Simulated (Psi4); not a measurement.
# AsH3 (SMILES [H][As]([H])[H]): wB97M-V/6-31G(d) (spherical functions, sweep point 3), part 2 of 2

Psi4 1.11.

## (3) The doublet cation

calc.py reads:

```python
import psi4

psi4.set_memory(1600000000)
psi4.set_num_threads(1)
psi4.set_output_file('output.dat', False)

m = psi4.geometry("""
1 2
As    -0.00825810     0.01046908     1.23960365
H      2.29888963    -0.05612487    -0.39296855
H     -1.10129459     2.00515060    -0.43905897
H     -1.18933693    -1.95951371    -0.40757613
units au
symmetry c1
""")

psi4.set_options({
    'basis': '6-31G*',
    'reference': 'uks',
    'puream': True,
    'scf_type': 'pk',
    'dft_radial_points': 35,
    'dft_spherical_points': 110,
    'maxiter': 150,
})

e_tot, wfn = psi4.energy('wb97m-v', molecule=m, return_wfn=True)
print('E =', round(e_tot, 9))
for k, v in sorted(psi4.core.scalar_variables().items()):
    print(f'{k:45s} {v:18.10f}')
```

The run is started by

```bash
$ python calc.py
```

output.dat:

```text
Psi4 1.11 release

   => Loading Basis Set <=

    Name: 6-31G*
    Role: ORBITAL
    Keyword: BASIS

         ---------------------------------------------------------
                                   SCF
                              UKS Reference
                        1 Threads,   1525 MiB Core
         ---------------------------------------------------------

  ==> Geometry <==

    Molecular point group: c1
    Full point group: C1

    Geometry (in Bohr), charge = 1, multiplicity = 2:

       Center              X                  Y                   Z               Mass
    ------------   -----------------  -----------------  -----------------  -----------------
         AS          -0.000427107062     0.000541702658     0.064112000610    74.921594570000
         H            2.306720622938    -0.066052247342    -1.568460199390     1.007825032230
         H           -1.093463597062     1.995223222658    -1.614550619390     1.007825032230
         H           -1.181505937062    -1.969441087342    -1.583067779390     1.007825032230

  Running in c1 symmetry.

  Rotational constants: A =      3.79597  B =      3.78518  C =      3.78198 [cm^-1]
  Rotational constants: A = 113800.44096  B = 113476.70672  C = 113380.87964 [MHz]
  Nuclear repulsion =   35.776758224529289

  Charge       = 1
  Multiplicity = 2
  Electrons    = 35
  Nalpha       = 18
  Nbeta        = 17

  ==> Algorithm <==

  SCF Algorithm Type is PK.
  DIIS enabled.
  MOM disabled.
  Fractional occupation disabled.
  Guess Type is SAD.
  Energy threshold   = 1.00e-06
  Density threshold  = 1.00e-06
  Integral threshold = 1.00e-12

  ==> Primary Basis <==

  Basis Set: 6-31G*
    Blend: 6-31G*
    Number of shells: 18
    Number of basis functions: 38
    Number of Cartesian functions: 41
    Spherical Harmonics?: true
    Max angular momentum: 2

  ==> DFT Potential <==

   => LibXC <=

    Version 7.1.2

   => Composite Functional: WB97M-V <=

    wB97M-V Hyb-GGA Exchange-Correlation Functional

    Deriv               =              1
    GGA                 =           TRUE
    Meta                =           TRUE

    Exchange Hybrid     =           TRUE
    MP2 Hybrid          =          FALSE

   => Exchange-Correlation Functionals <=

    1.0000   wB97M-V exchange-correlation functional

   => Exact (HF) Exchange <=

    0.8500            HF,LR [omega = 0.3000]
    0.1500               HF

   => LibXC Density Thresholds  <==

    XC_HYB_MGGA_XC_WB97M_V:  1.00E-13

   => VV10 Non-Local Parameters <=

    VV10 B              =     6.0000E+00
    VV10 C              =     1.0000E-02

   => Molecular Quadrature <=

    Radial Scheme          =       TREUTLER
    Pruning Scheme         =           NONE
    Nuclear Scheme         =       TREUTLER

    Blocking Scheme        =         OCTREE
    BS radius alpha        =              1
    Pruning alpha          =              1
    Radial Points          =             35
    Spherical Points       =            110
    Total Points           =          15086
    Total Blocks           =            155
    Max Points             =            256
    Max Functions          =             38
    Weights Tolerance      =       1.00E-15

  ==> Integral Setup <==

  Using in-core PK algorithm.
   Calculation information:
      Number of atoms:                   4
      Number of AO shells:              18
      Number of primitives:             55
      Number of atomic orbitals:        41
      Number of basis functions:        38

      Integral cutoff                 1.00e-12
      Number of threads:                 1

  Performing in-core PK
  Using 824733 doubles for integral storage.
  We computed 14706 shell quartets total.
  Whereas there are 14706 unique shell quartets.

  Computing range-separated integrals for PK
  We computed 14706 wK shell quartets total.
  Whereas there are 14706 wK unique shell quartets.

  ==> DiskJK: Disk-Based J/K Matrices <==

    J tasked:                  Yes
    K tasked:                  Yes
    wK tasked:                 Yes
    Omega:               3.000E-01
    Memory [MiB]:             1108
    Schwarz Cutoff:          1E-12

  Cached 100.0% of DFT collocation blocks in 0.035 [GiB].

  Minimum eigenvalue in the overlap matrix is 1.6182856559E-02.
  Reciprocal condition number of the overlap matrix is 4.3284847938E-03.
    Using symmetric orthogonalization.

  ==> Pre-Iterations <==

  SCF Guess: Superposition of Atomic Densities via on-the-fly atomic UHF (no occupation information).

   -------------------------
    Irrep   Nso     Nmo
   -------------------------
     A         38      38
   -------------------------
    Total      38      38
   -------------------------

  ==> Iterations <==

                        Total Energy        Delta E     RMS |[F,P]|

   @UKS iter SAD: -2233.95148619281008   -2.23395e+03   0.00000e+00
   @UKS iter   1: -2235.99201606203815   -2.04053e+00   6.21835e-02 DIIS/ADIIS
   @UKS iter   2: -2236.17591621355314   -1.83900e-01   6.01099e-02 DIIS/ADIIS
   @UKS iter   3: -2236.86479600641223   -6.88880e-01   3.50524e-03 DIIS/ADIIS
   @UKS iter   4: -2236.86753089582771   -2.73489e-03   1.70618e-04 DIIS/ADIIS
   @UKS iter   5: -2236.86758871279744   -5.78170e-05   6.19321e-05 DIIS
   @UKS iter   6: -2236.86759901074083   -1.02979e-05   1.59376e-05 DIIS
   @UKS iter   7: -2236.86759978650480   -7.75764e-07   5.08735e-06 DIIS
   @UKS iter   8: -2236.86759988126687   -9.47621e-08   1.45995e-06 DIIS
   @UKS iter   9: -2236.86759989023267   -8.96580e-09   4.57224e-07 DIIS
  Energy and wave function converged.

  ==> Post-Iterations <==

   Electrons on quadrature grid:
      Nalpha   =   18.0000113997 ; deviation = 1.140e-05
      Nbeta    =   17.0001186396 ; deviation = 1.186e-04
      Ntotal   =   35.0001300393 ; deviation = 1.300e-04

   @Spin Contamination Metric:   1.151297211E-03
   @S^2 Expected:                7.500000000E-01
   @S^2 Observed:                7.511512972E-01
   @S   Expected:                5.000000000E-01
   @S   Observed:                5.000000000E-01

    Orbital Energies [Eh]
    ---------------------

    Alpha Occupied:

       1A   -426.809251     2A    -54.484465     3A    -48.656693
       4A    -48.654116     5A    -48.654114     6A     -7.533584
       7A     -5.554752     8A     -5.547855     9A     -5.547848
      10A     -2.091167    11A     -2.090992    12A     -2.090976
      13A     -2.084392    14A     -2.084372    15A     -1.075031
      16A     -0.748145    17A     -0.747500    18A     -0.713162

    Alpha Virtual:

      19A     -0.165102    20A     -0.164864    21A     -0.069179
      22A      0.041270    23A      0.057830    24A      0.058013
      25A      0.137037    26A      0.250065    27A      0.265999
      28A      0.266053    29A      0.419836    30A      0.419859
      31A      0.832362    32A      0.878587    33A      0.879560
      34A      3.557711    35A      3.567960    36A      3.567977
      37A      3.727474    38A      3.727769

    Beta Occupied:

       1A   -426.807267     2A    -54.483666     3A    -48.653352
       4A    -48.653351     5A    -48.653183     6A     -7.530744
       7A     -5.548881     8A     -5.546461     9A     -5.546449
      10A     -2.086550    11A     -2.086536    12A     -2.085576
      13A     -2.082913    14A     -2.082892    15A     -1.039959
      16A     -0.734699    17A     -0.734139

    Beta Virtual:

      18A     -0.407200    19A     -0.142224    20A     -0.141865
      21A     -0.062684    22A      0.048293    23A      0.062344
      24A      0.062526    25A      0.148150    26A      0.288490
      27A      0.288674    28A      0.296023    29A      0.437657
      30A      0.437727    31A      0.850764    32A      0.904974
      33A      0.906216    34A      3.571260    35A      3.573804
      36A      3.573844    37A      3.736195    38A      3.736551

    Final Occupation by Irrep:
              A
    DOCC [    17 ]
    SOCC [     1 ]
    NA   [    18 ]
    NB   [    17 ]

  @UKS Final Energy: -2236.86759989023267

   => Energetics <=

    Nuclear Repulsion Energy =             35.7767582245292886
    One-Electron Energy =               -3174.6975661391124959
    Two-Electron Energy =                 968.6227929430536960
    DFT Exchange-Correlation Energy =     -66.7173869868827012
    Empirical Dispersion Energy =           0.0000000000000000
    VV10 Nonlocal Energy =                  0.1478020681794669
    Total Energy =                      -2236.8675998902326683

  UHF NO Occupations:
  HONO-2 :   16  A 1.9999058
  HONO-1 :   17  A 1.9996183
  HONO-0 :   18  A 1.0000000
  LUNO+0 :   19  A 0.0003817
  LUNO+1 :   20  A 0.0000942
  LUNO+2 :   21  A 0.0000914
  LUNO+3 :   22  A 0.0000028

Computation Completed

Properties will be evaluated at   0.000000,   0.000000,   0.000000 [a0]

Properties computed using the SCF density matrix

 Multipole Moments:

 ------------------------------------------------------------------------------------
     Multipole            Electronic (a.u.)      Nuclear  (a.u.)        Total (a.u.)
 ------------------------------------------------------------------------------------

 L = 1.  Multiply by 2.5417464519 to convert [e a0] to [Debye]
 Dipole X            :         -0.0153467            0.0176566            0.0023098
 Dipole Y            :          0.0200693           -0.0223939           -0.0023247
 Dipole Z            :          2.3924558           -2.6503826           -0.2579268
 Magnitude           :                                                    0.2579476

 ------------------------------------------------------------------------------------

	total time  =         25 seconds =       0.42 minutes
```

On the terminal:

```text
E = -2236.86759989
CURRENT ENERGY                                  -2236.8675998902
CURRENT REFERENCE ENERGY                        -2236.8675998902
DD SOLVATION ENERGY                                 0.0000000000
DFT FUNCTIONAL TOTAL ENERGY                     -2236.8675998902
DFT TOTAL ENERGY                                -2236.8675998902
DFT VV10 ENERGY                                     0.1478020682
DFT XC ENERGY                                     -66.7173869869
GRID ELECTRONS ALPHA                               18.0000113997
GRID ELECTRONS BETA                                17.0001186396
GRID ELECTRONS TOTAL                               35.0001300393
NUCLEAR REPULSION ENERGY                           35.7767582245
ONE-ELECTRON ENERGY                             -3174.6975661391
PCM POLARIZATION ENERGY                             0.0000000000
PE ENERGY                                           0.0000000000
SCF ITERATION ENERGY                            -2236.8675998902
SCF ITERATIONS                                      9.0000000000
SCF TOTAL ENERGY                                -2236.8675998902
TWO-ELECTRON ENERGY                               968.6227929431
XC GRID RADIAL POINTS                              35.0000000000
XC GRID SPHERICAL POINTS                          110.0000000000
XC GRID TOTAL POINTS                            15086.0000000000
```

It took 26 s on 1 thread of Intel Xeon Platinum 8375C at 2.90GHz (Ice Lake), shared host; peak memory 0.24 GiB.

## (4) Results

This closing draws on all 2 parts.

At wB97M-V/6-31G* (spherical functions, sweep point 3):

| quantity | value |
| --- | --- |
| singlet AsH3: total energy | -2237.25478 Eh |
| singlet AsH3: dipole moment | 0.59 D |
| singlet AsH3: HOMO energy | -10.07 eV |
| singlet AsH3: LUMO energy | 2.92 eV |
| singlet AsH3: HOMO–LUMO gap | 12.99 eV |
| doublet cation: total energy | -2236.86760 Eh |
| doublet cation: HOMO energy (highest over α and β) | -19.41 eV |
| doublet cation: LUMO energy (lowest over α and β) | -11.08 eV |
| doublet cation: ⟨S²⟩ | 0.751 |
| vertical ionisation energy (to the doublet cation) | 10.536 eV |

**Reading.** The vertical ionisation energy comes to 10.54 eV (243 kcal/mol). The negative HOMO energy of the first species, 10.07 eV, lies 0.47 eV below that difference.
